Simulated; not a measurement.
# CrAuI2: the cost of one run

Method: reference: DFT r2SCAN, plane waves, PAW, scalar-relativistic, no spin polarisation.

### Step 1. The structure to begin with

The structure is trigonal, space group R-3m (No. 166). Conventional cell: a = 3.990 Å, b = 3.990 Å, c = 24.740 Å, α = 90.00°, β = 90.00°, γ = 120.00°. Around Cr (site symmetry -3m) lie 6 I at 2.67 Å. I (site symmetry 3m) has 3 Cr at 2.67 Å and 1 Au at 2.77 Å as nearest neighbours. Around Au (site symmetry -3m) lie 2 I at 2.77 Å.

Structure file:

```
Cr I Au
1.0
     3.98964    0.00000    0.00000
    -1.99482    3.45513    0.00000
     0.00000   -2.30342    8.24659
Cr I Au
1 2 1
Direct
  0.50000 0.00000 0.50000
  0.11190 0.22380 0.33570
  0.88810 0.77620 0.66430
  0.00000 0.00000 0.00000
```

### Step 2. Baseline

The input, input.yaml:

```yaml
crystal:
  lattice:
    - [3.989637, 0.0, 0.0]
    - [-1.994818, 3.455132, 0.0]
    - [0.0, -2.303417, 8.246586]
  atoms:
    - { symbol: Cr, position: [0.5, 0.0, 0.5] }
    - { symbol: I, position: [0.1119, 0.2238, 0.3357] }
    - { symbol: I, position: [0.8881, 0.7762, 0.6643] }
    - { symbol: Au, position: [0.0, 0.0, 0.0] }
  symmetry: { tolerance: 0.0003 }
kpoints:
  mp_grid: { grid: [5, 5, 5], shift: [0, 0, 0] }
magnetization:
  spin_polarized: false
scf:
  occupations: { method: fermi_dirac }
hamiltonian:
  pseudopotentials: { kind: paw }
  xc: r2scan
basis:
  ecutwfc: 500
output:
  forces: true
  stress: true
  eigenvalues: true
relax:
  max_steps: 40
  cell: {}
```

On the command line:

```bash
dft run input.yaml --threads 1 --pin off --max-ram 2560MiB --backend cpu --events-out ev --progress --plain --runs-dir out
```

What time and memory should one allow on 1 thread of Arm Neoverse V2, shared host?

About 84 s, with a peak of 0.76 GiB.
